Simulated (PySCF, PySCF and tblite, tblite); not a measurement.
# C5H8O4: a path driven as rotation about a bond, and NMR exchange, part 2 of 2

PySCF and tblite. Atoms count from 0. The steps go on from the part before.

## 8. Shieldings, end: BHandHLYP/pcSseg-1

What the job is given:

```
{"job": {"kind": "nmr", "xc": "BHandHLYP", "basis": "pcSseg-1", "pop": false}, "charge": 0, "multiplicity": 1}
C      2.841341     0.212647    -1.087859
O      1.828561    -0.608080    -0.532917
C      0.764900     0.045228    -0.007754
O      0.692290     1.255112    -0.010608
C     -0.148969    -0.914425     0.579073
C     -1.419131    -0.766475     1.029208
O     -2.015653    -1.759011     1.725064
O     -2.291884     0.220901     0.892161
C     -2.149544     1.187161    -0.133715
H      3.656113    -0.452736    -1.361757
H      3.176226     0.951278    -0.356285
H      2.466524     0.739254    -1.968665
H      0.303215    -1.887048     0.714432
H     -1.385526    -2.458342     1.937375
H     -3.073620     1.761220    -0.113061
H     -2.033447     0.700172    -1.105162
H     -1.290795     1.837361     0.040068
```

Standard output:

```text
coarse grid: 14736 points
cycle   1  E = -495.5977091281  dE =  1.865e+00  |g| = 1.095e+00  |ddm| = 3.646e+00
cycle   2  E = -495.4881520579  dE =  1.096e-01  |g| = 1.380e+00  |ddm| = 1.748e+00
cycle   3  E = -495.8161383387  dE = -3.280e-01  |g| = 1.777e-01  |ddm| = 1.131e+00
cycle   4  E = -495.8210829965  dE = -4.945e-03  |g| = 8.414e-02  |ddm| = 1.670e-01
cycle   5  E = -495.8223526940  dE = -1.270e-03  |g| = 1.430e-02  |ddm| = 5.969e-02
cycle   6  E = -495.8223967796  dE = -4.409e-05  |g| = 4.978e-03  |ddm| = 1.472e-02
cycle   7  E = -495.8224030150  dE = -6.235e-06  |g| = 1.231e-03  |ddm| = 4.936e-03
final grid: 143848 points
cycle   8  E = -495.8953417411  dE = -2.187e-05  |g| = 4.037e-03  |ddm| = 1.319e-02
cycle   9  E = -495.8953414721  dE =  2.690e-07  |g| = 4.332e-03  |ddm| = 4.984e-03
cycle  10  E = -495.8953450308  dE = -3.559e-06  |g| = 5.963e-04  |ddm| = 2.950e-03
cycle  11  E = -495.8953450961  dE = -6.529e-08  |g| = 1.864e-04  |ddm| = 5.312e-04
cycle  12  E = -495.8953451030  dE = -6.912e-09  |g| = 9.236e-05  |ddm| = 2.075e-04
cycle  13  E = -495.8953451047  dE = -1.786e-09  |g| = 1.970e-05  |ddm| = 7.466e-05
cycle  14  E = -495.8953451049  dE = -1.397e-10  |g| = 7.642e-06  |ddm| = 3.571e-05
converged SCF energy = -495.8953451049

GIAO shielding tensors (ppm)
atom      isotropic    diamagn.    paramagn.     s11        s22        s33       span
  0 C      133.858     241.205    -107.346    106.045    119.008    176.522     70.478
  1 O      162.645     402.358    -239.713    -12.838    222.250    278.522    291.360
  2 C        9.109     250.410    -241.301    -92.280     41.305     78.301    170.581
  3 O      -81.733     406.687    -488.420   -355.541   -197.284    307.627    663.169
  4 C      112.060     260.201    -148.141     53.533    132.377    150.271     96.739
  5 C        4.761     246.973    -242.212    -97.698     29.822     82.157    179.855
  6 O      187.185     388.378    -201.193    114.145    175.924    271.485    157.340
  7 O      199.888     394.118    -194.230     44.467    254.528    300.669    256.202
  8 C      126.333     246.984    -120.650     99.574    102.337    177.089     77.515
  9 H       28.276      27.529       0.747     24.322     26.615     33.889      9.567
 10 H       27.837      28.458      -0.621     24.203     25.889     33.419      9.216
 11 H       28.197      29.024      -0.827     24.223     26.222     34.147      9.923
 12 H       27.647      35.031      -7.383     22.629     27.772     32.541      9.912
 13 H       27.038      31.460      -4.423     20.174     25.823     35.116     14.942
 14 H       27.771      28.406      -0.635     23.601     26.206     33.506      9.905
 15 H       28.449      31.634      -3.185     25.767     26.437     33.144      7.377
 16 H       25.651      31.319      -5.667     20.008     26.790     30.156     10.148
```

Run time: 14 s. Hardware: 1 thread of AMD EPYC 9R45, shared host; peak memory 0.82 GiB.

In short: HOMO -8.01 eV, LUMO 0.60 eV; dipole 1.89 D.

## 9. The path in numbers

What the job is given:

```
{"job": {"smiles": "COC(=O)C=C(O)OC", "charge": 0, "mult": 1, "motion": "rotation", "what": "enol ether", "atoms": [5, 6], "drives": [{"terms": [["t", [4, 5, 6, 13], 0.5], ["t", [7, 5, 6, 13], 0.5]], "by": 180, "n": 12}], "study": "path", "level": {"kind": "nmr", "xc": "BHandHLYP", "basis": "pcSseg-1"}, "fields": [100, 360, 800], "first": 5, "seed": 250, "kind": "path"}, "charge": 0, "multiplicity": 1}
C      2.917446     0.312520    -1.108569
O      1.958209    -0.556388    -0.532617
C      0.856370     0.038353    -0.023296
O      0.702756     1.241028    -0.063477
C      0.006480    -0.960681     0.592805
C     -1.268428    -0.893518     1.033855
O     -1.736740    -1.934359     1.746370
O     -2.231361     0.020920     0.868774
C     -2.138261     1.022024    -0.130813
H      3.763383    -0.310660    -1.387333
H      3.222077     1.075126    -0.388240
H      2.503617     0.810276    -1.988904
H      0.502973    -1.897894     0.789841
H     -2.666437    -1.772989     1.963382
H     -3.089060     1.550077    -0.095944
H     -1.999426     0.563076    -1.112519
H     -1.310596     1.705118     0.060109
```

Standard output:

```text
stationary points (kcal/mol above the start)
  n  kind          group   xTB      DFT    lowest mode
  0  minimum      C1       0.00     0.00      50.2
  1  saddle       C1       8.72     7.87    -456.2
  2  minimum      C1       3.67     2.05      51.8

GFN2-xTB energies: T/K, barrier G, reaction G (kcal/mol), k forward, k back (1/s)
 150.00     7.96     3.67       7.85   1.77e+06
 200.00     7.97     3.68   8.18e+03    8.5e+07
 250.00     7.98     3.68   5.46e+05   8.95e+08
 298.15     8.01     3.68   8.35e+06   4.15e+09
 350.00     8.05     3.68   6.86e+07   1.36e+10
 400.00     8.10     3.68   3.14e+08   3.21e+10
 500.00     8.22     3.68   2.66e+09   1.08e+11

BHandHLYP/pcSseg-1 + D3(BJ) energies: T/K, barrier G, reaction G (kcal/mol), k forward, k back (1/s)
 150.00     7.10     2.05        141   1.38e+05
 200.00     7.11     2.06   7.12e+04   1.26e+07
 250.00     7.12     2.06   3.08e+06   1.94e+08
 298.15     7.15     2.06   3.56e+07   1.15e+09
 350.00     7.19     2.06   2.36e+08   4.57e+09
 400.00     7.24     2.06   9.26e+08   1.24e+10
 500.00     7.36     2.06   6.31e+09   5.02e+10
```

Barriers by level (kcal/mol; entropies in cal/(mol K)). Zero-point and thermal terms come from xTB in every row. ΔG‡ leaves symmetry out; the rate counts one path; effective ΔG‡, where given, is the barrier that would give that rate by Eyring's equation alone:

| level | ΔE‡ | with zero-point | ΔH‡ | ΔS‡ | ΔG‡ (298 K) | ΔE of reaction | k at 298 K (1/s) | effective ΔG‡ |
| --- | --- | --- | --- | --- | --- | --- | --- | --- |
| GFN2-xTB | 8.73 | 7.97 | 7.83 | -0.6 | 8.01 | 3.67 | 8.4e+06 | 8.01 |
| BHandHLYP/pcSseg-1 + D3(BJ) | 7.87 | 7.11 | 6.97 | -0.6 | 7.15 | 2.05 | 3.6e+07 | 7.15 |

Sites that the driver pairs across this motion, and where their lines would merge (no couplings; faster rotations or exchange between molecules can average them sooner):

```csv
nucleus,sites: shielding (ppm),proton frequency (MHz),spread (Hz),coalescence (K),lines at 298 K
¹³C,C5: 7.8; C5 (end): 4.8,800,620,not given,–
¹H,H12: 27.11; H12 (end): 27.65,800,426,not given,–
¹H,H13: 27.40; H13 (end): 27.04,800,290,not given,–
¹⁷O,O7: 202.1; O7 (end): 199.9,800,245,not given,–
¹³C,C2: 8.0; C2 (end): 9.1,800,225,not given,–
¹⁷O,O1: 160.9; O1 (end): 162.6,800,188,not given,–
¹⁷O,O6: 188.9; O6 (end): 187.2,800,186,not given,–
¹⁷O,O3: -80.2; O3 (end): -81.7,800,164,not given,–
```

A dash: the driver gave no coalescence for this row (it judged the minor form too scarce).

Rows that set an atom against itself at the end compare its shielding in the two forms.

Lines of quadrupolar nuclei are broad, so their coalescence could hardly be seen.

## 10. What came out

What follows sums up all 2 parts.

```
                             quantity                             value
barrier (BHandHLYP/pcSseg-1 + D3(BJ))  ΔE‡ 7.9, ΔG‡(298 K) 7.2 kcal/mol
                   barrier (GFN2-xTB)                  ΔE‡ 8.7 kcal/mol
                        rate at 298 K                       3.6e+07 s⁻¹
                      end of the path       2.0 kcal/mol from the start
```

In words: The barrier is 7.9 kcal/mol at the DFT level (xTB: 8.7); with thermal terms and the count of paths the DFT value gives a rate of 3.6e+07 s⁻¹ at 298 K. An error of 1.4 kcal/mol changes that rate tenfold.
